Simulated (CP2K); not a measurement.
# GFN2-xTB run of GaH2ClO (SMILES [OH][GaH][Cl])

Aim: the vertical ionisation energy of GaH2ClO at GFN2-xTB, from 2 runs. 

Program for the calculation: CP2K 2026.2.

10 further runs of the same task are left out: 6 that didn't finish, 4 set aside as unsound or not needed.

### 1 The structure to begin with

The species is GaH2ClO (5 atoms), meant as a singlet with charge 0. As SMILES, `[OH][GaH][Cl]`. The shape is that of a PBE0-D4/def2-TZVP optimisation. This is one conformer, not always the lowest.

Bond lengths: O1–Ga2 1.772 Å, Ga2–Cl3 2.145 Å, O1–H4 0.960 Å, Ga2–H5 1.541 Å. Angles: O1–Ga2–Cl3 115.0°, O1–Ga2–H5 122.5°, Cl3–Ga2–H5 122.5°, Ga2–O1–H4 113.5°.

### 2 A single-point energy at GFN2-xTB

molecule.inp

```
&global
  project_name molecule
  run_type ENERGY
  print_level MEDIUM
&end global
&force_eval
  method Quickstep
  &dft
    &qs
      method XTB
      eps_default 1.0E-10
      &xtb
        gfn_type TBLITE
        &tblite
          method GFN2
        &end tblite
        check_atomic_charges F
      &end xtb
    &end qs
    &poisson
      periodic NONE
      poisson_solver ANALYTIC
    &end poisson
    &scf
      scf_guess ATOMIC
      eps_scf 1.0E-06
      max_scf 150
      added_mos 4
      &diagonalization
        algorithm STANDARD
      &end diagonalization
      &mixing
        method DIRECT_P_MIXING
        alpha 0.4
      &end mixing
    &end scf
    &print
      &moments
        periodic F
        reference COM
        max_moment 1
      &end moments
      &mo ON
        energies T
        occupation_numbers T
        ndigits 6
        &each
          qs_scf 0
        &end each
        add_last NUMERIC
      &end mo
      &hirshfeld OFF
      &end hirshfeld
    &end print
  &end dft
  &subsys
    &cell
      abc 15.1 15.2 13.1
      periodic NONE
    &end cell
    &coord
      SCALED T
      O    0.43014238   0.55092105   0.46656107
      Ga   0.53758609   0.53066447   0.51565267
      Cl   0.56788411   0.39482895   0.54301145
      H    0.39571192   0.49843421   0.45698855
      H    0.60428808   0.60517105   0.53708015
    &end coord
  &end subsys
&end force_eval
```

The run is started by

```sh
OMP_NUM_THREADS=1 cp2k.psmp molecule.inp > molecule.out
```

The log of the run:

```text
CP2K| version string:                                       CP2K version 2026.2
 CP2K| Input file name                                              molecule.inp

 GLOBAL| Basis set file name                                           BASIS_SET
 GLOBAL| Potential file name                                           POTENTIAL
 GLOBAL| Coordinate file name                                      __STD_INPUT__
 GLOBAL| Method name                                                        CP2K
 GLOBAL| Project name                                                   molecule
 GLOBAL| Run type                                                         ENERGY
 GLOBAL| FFT library                                                       FFTW3
 GLOBAL| Diagonalization library                                       ScaLAPACK
 GLOBAL| Global print level                                               MEDIUM
 GLOBAL| Total number of message passing processes                             1
 GLOBAL| Number of threads for this process                                    1
 GLOBAL| CPU model name                                                  UNKNOWN

 CELL| Volume [angstrom^3]:                                          3006.712000
 CELL| Vector a [angstrom]:      15.100     0.000     0.000   |a| =    15.100000
 CELL| Vector b [angstrom]:       0.000    15.200     0.000   |b| =    15.200000
 CELL| Vector c [angstrom]:       0.000     0.000    13.100   |c| =    13.100000
 CELL| Angle (b,c), alpha [degree]:                                    90.000000
 CELL| Angle (a,c), beta  [degree]:                                    90.000000
 CELL| Angle (a,b), gamma [degree]:                                    90.000000
 CELL| Numerically orthorhombic:                                             YES
 CELL| Periodicity                                                          NONE

 GENERATE|  Preliminary Number of Bonds generated:                             0
 GENERATE|  Achieved consistency in connectivity generation.

                  #####   #####        #     #   #     #       #
                 #     # #     #      #    ##### #     #   # #####  ####
                 #     # #           #       #   ###   #       #   #    #
                 #     #  #####     #        #   #  #  #   #   #   ######
                 #   # #       #   #         #   #   # #   #   #   #
                 #    #  #     #  #          #   #  #  # # #   #    #   #
                  #### #  #####  #           #   ###   ##  #   #     ###

                                   GFN2-xTB
                                 Version 0.0
                            Johann V. Pototschnig

 xTB| Parameter file                                             xTB1_parameters
 xTB| Basis expansion STO-NG                                                   6
 xTB| Basis expansion STO-NG for Hydrogen                                      4
 xTB| Repulsive pair potential accuracy                               0.1000E-09
 xTB| Repulsive enhancement factor                                      0.000000
 xTB| Halogen interaction potential                                            T
 xTB| Halogen interaction potential cutoff radius                         20.000
 xTB| Nonbonded interactions                                                   F
 xTB| vdW potential type:                                              DFTD3(BJ)
 xTB| D3 Dispersion: Parameter                                         dftd3.dat
 xTB| Huckel constants ks kp kd                        1.850     2.250     2.000
 xTB| Huckel constants ksp k2sh                                  2.080     2.850
 xTB| Mataga-Nishimoto exponent                                            2.000
 xTB| Repulsion potential exponent                                         1.500
 xTB| Coordination number scaling kcn(s) kcn(p) kc     0.006    -0.003    -0.005
 xTB| Electronegativity scaling                                           -0.007
 xTB| Halogen potential scaling kxr kx2                          1.300     0.440
 xTB| SCC mixer:                                                       AUTO
 xTB| tblite accuracy:                                                 1.000E+00
 xTB| tblite SCC mixer damping:                                            0.400
 xTB| tblite SCC mixer iterations:                                           250
 xTB| tblite SCC mixer memory:                                               250
 xTB| tblite SCC mixer solver:                                         GVD
 xTB| tblite SCC mixer omega0:                                         1.000E-02
 xTB| tblite SCC mixer min weight:                                     1.000E+00
 xTB| tblite SCC mixer max weight:                                     1.000E+05
 xTB| tblite SCC mixer weight factor:                                  1.000E-02

 ATOMIC KIND INFORMATION

  1. Atomic kind: O                                     Number of atoms:       1

     Orbital Basis Set                                                 O _STO-4G

       Number of orbital shell sets:                                           2
       Number of orbital shells:                                               2
       Number of primitive Cartesian functions:                                8
       Number of Cartesian basis functions:                                    4
       Number of spherical basis functions:                                    4
       Norm type:                                                              3

     AE Potential information for                                         Oxygen
       Gaussian exponent of the core charge distribution:               3.753049
       Electronic configuration (s p d ...):                       2   4   0   0

  2. Atomic kind: Ga                                    Number of atoms:       1

     Orbital Basis Set                                                 Ga_STO-4G

       Number of orbital shell sets:                                           3
       Number of orbital shells:                                               3
       Number of primitive Cartesian functions:                               11
       Number of Cartesian basis functions:                                   10
       Number of spherical basis functions:                                    9
       Norm type:                                                              3

     AE Potential information for                                        Gallium
       Gaussian exponent of the core charge distribution:               1.259763
       Electronic configuration (s p d ...):                       2   1   0   0

  3. Atomic kind: Cl                                    Number of atoms:       1

     Orbital Basis Set                                                 Cl_STO-4G

       Number of orbital shell sets:                                           3
       Number of orbital shells:                                               3
       Number of primitive Cartesian functions:                               11
       Number of Cartesian basis functions:                                   10
       Number of spherical basis functions:                                    9
       Norm type:                                                              3

     AE Potential information for                                       Chlorine
       Gaussian exponent of the core charge distribution:               2.040608
       Electronic configuration (s p d ...):                       2   5   0   0

  4. Atomic kind: H                                     Number of atoms:       2

     Orbital Basis Set                                                 H _STO-3G

       Number of orbital shell sets:                                           1
       Number of orbital shells:                                               1
       Number of primitive Cartesian functions:                                3
       Number of Cartesian basis functions:                                    1
       Number of spherical basis functions:                                    1
       Norm type:                                                              3

     AE Potential information for                                       Hydrogen
       Gaussian exponent of the core charge distribution:              12.500000
       Electronic configuration (s p d ...):                       1   0   0   0

 MOLECULE KIND INFORMATION

 All atoms are their own molecule, skipping detailed information

 TOTAL NUMBERS AND MAXIMUM NUMBERS

  Total number of            - Atomic kinds:                                   4
                             - Atoms:                                          5
                             - Shell sets:                                    10
                             - Shells:                                        10
                             - Primitive Cartesian functions:                 36
                             - Cartesian basis functions:                     26
                             - Spherical basis functions:                     24

  Maximum angular momentum of the orbital basis functions:                     2

 MODULE QUICKSTEP: ATOMIC COORDINATES IN ANGSTROM

   Atom Kind Element         X             Y             Z       Z(eff)     Mass
      1    1 O     8      6.495150      8.374000      6.111950   6.0000  15.9994
      2    2 Ga   31      8.117550      8.066100      6.755050   3.0000  69.7230
      3    3 Cl   17      8.575050      6.001400      7.113450   7.0000  35.4530
      4    4 H     1      5.975250      7.576200      5.986550   1.0000   1.0079
      5    4 H     1      9.124750      9.198600      7.035750   1.0000   1.0079

 SCF PARAMETERS         Density guess:                                    ATOMIC
                        --------------------------------------------------------
                        max_scf:                                             150
                        max_scf_history:                                       0
                        max_diis:                                              4
                        --------------------------------------------------------
                        eps_scf:                                        1.00E-06
                        eps_scf_history:                                0.00E+00
                        eps_diis:                                       1.00E-01
                        eps_eigval:                                     1.00E-05
                        --------------------------------------------------------
                        level_shift [a.u.]:                             0.000000
                        added MOs                                        15    0
                        --------------------------------------------------------
                        Mixing method:                           DIRECT_P_MIXING
                        --------------------------------------------------------
                        Smear method:                                FERMI_DIRAC
                        Electronic temperature [K]:                        300.0
                        Electronic temperature [a.u.]:                  9.50E-04
                        Accuracy threshold:                             1.00E-06
                        --------------------------------------------------------
                        No outer SCF

 PW_GRID| Information for grid number                                          1
 PW_GRID| Cutoff [a.u.]                                                      1.0
 PW_GRID| spherical cutoff:                                                   NO
 PW_GRID|   Bounds   1             -7       7                Points:          15
 PW_GRID|   Bounds   2             -7       7                Points:          15
 PW_GRID|   Bounds   3             -6       5                Points:          12
 PW_GRID| Volume element (a.u.^3)   7.515         Volume (a.u.^3)     20290.2986
 PW_GRID| Grid span                                                    FULLSPACE

 POISSON| Solver                                                        ANALYTIC
 POISSON| Periodicity                                                       NONE

 Extrapolation method: initial_guess

 Number of electrons:                                                         18
 Number of occupied orbitals:                                                  9
 Number of molecular orbitals:                                                24

 Number of orbital functions:                                                 24
 Number of independent orbital functions:                                     24

 SCF WAVEFUNCTION OPTIMIZATION

  Step     Update method      Time    Convergence         Total energy    Change
  ------------------------------------------------------------------------------
     1 TBLite/Diag 0.40E+00    0.0     1.62492104       -10.2530631258 -1.03E+01
     2 TBLite/Diag 0.40E+00    0.0     0.95142425       -10.8807997787 -6.28E-01
     3 TBLite/Diag 0.40E+00    0.0     0.10263070       -10.9165833820 -3.58E-02
     4 TBLite/Diag 0.40E+00    0.0     0.05798287       -10.9236964019 -7.11E-03
     5 TBLite/Diag 0.40E+00    0.0     0.03213345       -10.9243504134 -6.54E-04
     6 TBLite/Diag 0.40E+00    0.0     0.02153179       -10.9244766138 -1.26E-04
     7 TBLite/Diag 0.40E+00    0.0     0.00565753       -10.9244939706 -1.74E-05
     8 TBLite/Diag 0.40E+00    0.0     0.00252191       -10.9244955056 -1.54E-06
     9 TBLite/Diag 0.40E+00    0.0     0.00110227       -10.9244965939 -1.09E-06
    10 TBLite/Diag 0.40E+00    0.0     0.00033749       -10.9244966664 -7.25E-08
    11 TBLite/Diag 0.40E+00    0.0     0.00018145       -10.9244967051 -3.86E-08
    12 TBLite/Diag 0.40E+00    0.0     0.00012258       -10.9244967102 -5.08E-09
    13 TBLite/Diag 0.40E+00    0.0     0.00001344       -10.9244967105 -3.24E-10
    14 TBLite/Diag 0.40E+00    0.0     0.00001090       -10.9244967106 -8.83E-11
    15 TBLite/Diag 0.40E+00    0.0     0.00000347       -10.9244967106 -9.28E-12
    16 TBLite/Diag 0.40E+00    0.0     0.00000089       -10.9244967106 -1.49E-12

  *** SCF run converged in    16 steps ***

  Core Hamiltonian energy:                                    -10.99361695265886
  Repulsive potential energy:                                   0.02769082832251
  Electrostatic energy:                                         0.04356435366003
  Self-consistent dispersion energy:                           -0.00213544094944
  Non-self consistent dispersion energy:                        0.00000050104148
  Correction for halogen bonding:                               0.00000000000000
  Electronic entropic energy:                                  -0.00000000000000
  Fermi energy:                                                -0.30633172019392

  Total energy:                                               -10.92449671058428
  Total energy (extrapolated to T->0):                        -10.92449671058428

 MULLIKEN POPULATION ANALYSIS

  # Atom   Element   Kind        Atomic population                    Net charge
       1     O          1                 6.439697                     -0.439697
       2     Ga         2                 2.839681                      0.160319
       3     Cl         3                 7.112206                     -0.112206
       4     H          4                 0.659748                      0.340252
       5     H          4                 0.948668                      0.051332
 # Total charge                          18.000000                      0.000000

 TB_DIPOLE| Dipole type                                             non-periodic
 TB_DIPOLE| Ref. Point [Bohr]      15.17302214      14.20535416      12.79473073
 TB_DIPOLE| Moment [a.u.]          -0.02870505      -0.02318050      -0.00854211
 TB_DIPOLE| Moment [Debye]         -0.07296096      -0.05891895      -0.02171188
 TB_DIPOLE| Derivative [a.u.]       0.00000000       0.00000000       0.00000000

 MO| EIGENVALUES AND OCCUPATION NUMBERS
 MO|
 MO|  Index      Eigenvalue [a.u.]        Eigenvalue [eV]             Occupation
 MO|      1              -1.065528             -28.994478               2.000000
 MO|      2              -0.693640             -18.874912               2.000000
 MO|      3              -0.601867             -16.377630               2.000000
 MO|      4              -0.552492             -15.034074               2.000000
 MO|      5              -0.483072             -13.145069               2.000000
 MO|      6              -0.476072             -12.954566               2.000000
 MO|      7              -0.454524             -12.368240               2.000000
 MO|      8              -0.451905             -12.296964               2.000000
 MO|      9              -0.447039             -12.164544               2.000000
 MO|     10              -0.273406              -7.439747               0.000000
 MO|     11              -0.168280              -4.579143               0.000000
 MO|     12              -0.064772              -1.762533               0.000000
 MO|     13              -0.019501              -0.530641               0.000000
 MO|     14              -0.000642              -0.017477               0.000000
 MO|     15               0.012229               0.332781               0.000000
 MO|     16               0.012493               0.339941               0.000000
 MO|     17               0.021230               0.577688               0.000000
 MO|     18               0.021699               0.590455               0.000000
 MO|     19               0.062085               1.689410               0.000000
 MO|     20               0.063676               1.732713               0.000000
 MO|     21               0.129000               3.510262               0.000000
 MO|     22               0.434003              11.809825               0.000000
 MO|     23               0.945077              25.716850               0.000000
 MO|     24               1.286446              35.005976               0.000000
 MO| Sum:                                                              18.000000
 MO| E(Fermi):           -0.306332 a.u.         -8.335710 eV
 MO| Band gap:            0.173633 a.u.          4.724797 eV

 ENERGY| Total FORCE_EVAL ( QS ) energy [hartree]            -10.924496710584283

 MEMORY| Estimated peak process memory [MiB]                                 139

 -------------------------------------------------------------------------------
 ----                             MULTIGRID INFO                            ----
 -------------------------------------------------------------------------------
 total grid count     :          1122              cutoff [a.u.]            1.00

 -------------------------------------------------------------------------------
 -                                                                             -
 -                                T I M I N G                                  -
 -                                                                             -
 -------------------------------------------------------------------------------
 SUBROUTINE                       CALLS  ASD         SELF TIME        TOTAL TIME
                                MAXIMUM       AVERAGE  MAXIMUM  AVERAGE  MAXIMUM
 CP2K                                 1  1.0    0.002    0.002    0.025    0.025
 qs_energies                          1  2.0    0.000    0.000    0.019    0.019
 scf_env_do_scf                       1  3.0    0.000    0.000    0.017    0.017
 scf_env_do_scf_inner_loop           16  4.0    0.002    0.002    0.017    0.017
 qs_scf_new_mos                      16  5.0    0.000    0.000    0.012    0.012
 calculate_dm_sparse                 17  6.0    0.000    0.000    0.007    0.007
 cp_dbcsr_plus_fm_fm_t               17  7.0    0.000    0.000    0.007    0.007
 dbcsr_multiply_generic              17  8.0    0.000    0.000    0.005    0.005
 make_m2s                            34  9.0    0.000    0.000    0.003    0.003
 qs_init_subsys                       1  2.0    0.001    0.001    0.003    0.003
 copy_dbcsr_to_fm                    33  6.4    0.000    0.000    0.002    0.002
 qs_diis_b_step                      15  6.0    0.000    0.000    0.002    0.002
 dbcsr_complete_redistribute         67  8.2    0.001    0.001    0.002    0.002
 qs_ks_update_qs_env                 16  5.0    0.000    0.000    0.002    0.002
 rebuild_ks_matrix                   16  6.0    0.000    0.000    0.002    0.002
 -------------------------------------------------------------------------------

 -------------------------------------------------------------------------------
```

Run time: 0.22 s. Hardware: 1 thread of Arm Neoverse V2, shared host.

(Continued in part 2 of 2.)
